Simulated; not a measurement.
# CaAs7: one candidate of a structure search

The task: take a trial cell of CaAs7 to zero force and stress.

Program: an electronic-structure code. Level of theory: DFT PBE, scalar-relativistic, plane waves, PAW. These are calculated values, not measurements.

## Step 1: The system as given

It takes space group P6/mmm (No. 191, hexagonal). Conventional cell: a = 6.971 Å, b = 6.971 Å, c = 5.179 Å, α = 90.00°, β = 90.00°, γ = 120.00°. Ca (site symmetry 6/mmm) has 8 As at 2.36 to 2.59 Å in its first shell of neighbours. Around As (site symmetry mm2) lie 1 Ca at 2.36 Å and 2 As at 2.36 Å. Around As (site symmetry 6/mmm) lie 2 Ca at 2.59 Å.

As a file:

```cif
data_structure
_symmetry_space_group_name_H-M 'P6/mmm'
_symmetry_Int_Tables_number 191
_cell_length_a 6.9707
_cell_length_b 6.9707
_cell_length_c 5.1795
_cell_angle_alpha 90.000
_cell_angle_beta 90.000
_cell_angle_gamma 120.000
_cell_volume 217.96
loop_
_atom_site_label
_atom_site_type_symbol
_atom_site_symmetry_multiplicity
_atom_site_Wyckoff_symbol
_atom_site_fract_x
_atom_site_fract_y
_atom_site_fract_z
_atom_site_occupancy
Ca1 Ca 1 a 0.00000 0.00000 0.00000 1
As1 As 6 l 0.19561 0.80439 0.00000 1
As2 As 1 b 0.00000 0.00000 0.50000 1
```

A structure generator made this guess: random cell by space group and Wyckoff sites (P6/mmm, No. 191). The dimensions are guesses.

## Step 2: Probe: one point on a coarse mesh

input.yaml

```yaml
crystal:
  lattice:
    - [6.97068942, 0.0, 0.0]
    - [-3.48534471, 6.03679412, 0.0]
    - [0.0, 0.0, 5.1794766]
  atoms:
    - { symbol: Ca, position: [0.0, 0.0, 0.0] }
    - { symbol: As, position: [0.19560961, 0.80439039, 0.0] }
    - { symbol: As, position: [0.19560961, 0.39121922, 0.0] }
    - { symbol: As, position: [0.60878078, 0.80439039, 0.0] }
    - { symbol: As, position: [0.80439039, 0.19560961, 0.0] }
    - { symbol: As, position: [0.80439039, 0.60878078, 0.0] }
    - { symbol: As, position: [0.39121922, 0.19560961, 0.0] }
    - { symbol: As, position: [0.0, 0.0, 0.5] }
basis:
  ecutwfc: 420
kpoints:
  mp_grid: { grid: [3, 3, 4] }
hamiltonian:
  xc: pbe
scf:
  occupations: { method: gaussian, width: 0.1 }
  lower_state_search: "off"
output:
  forces: true
  stress: true
  eigenvalues: true
```

The run is started by

```
dft run input.yaml --threads 1 --pin off --max-ram 2560MiB --backend cpu --events-out ev --progress --plain --runs-dir out
```

What it wrote (excerpt; [...] marks lines left out):

```text
[...]
SCF converged after 8 iterations
Free energy (F): -35798.971160 eV
[...]
E sigma→0 (E₀):  -35798.959383 eV
Entropy (-TS):   -0.023555 eV (-2.944 meV/atom)
Fermi energy:    6.999619 eV
[...]
--- Forces (eV/Å), atoms counted from 1 ---
  atom   1  Ca     0.00000000    -0.00000000     0.00000000
  atom   2  As     4.57542724    -2.64162415     0.00000000
  atom   3  As     0.00000000     5.28324830     0.00000000
  atom   4  As    -4.57542724    -2.64162415     0.00000000
  atom   5  As    -4.57542724     2.64162415     0.00000000
  atom   6  As     0.00000000    -5.28324830     0.00000000
  atom   7  As     4.57542724     2.64162415     0.00000000
  atom   8  As     0.00000000     0.00000000     0.00000000
[...]
--- Stress (GPa, compression-positive) ---
       27.273779      -0.000000       0.000000
        0.000000      27.273779       0.000000
        0.000000       0.000000       3.321591
  P = ⅓ Tr σ = 19.2897 GPa (192.897 kbar)
--- Band table (eV; the first three rows and the last of 9) ---
[...]
```

Wall time 3.1 s (1 thread of AMD EPYC 9R45 (Zen 5), shared host); peak memory 0.53 GiB.

Read-out: pressure 19.3 GPa, largest force 5.28 eV/Å, gap on this mesh none (metal). A cheap, loose relaxation comes first.

[end of part 1 of 3]
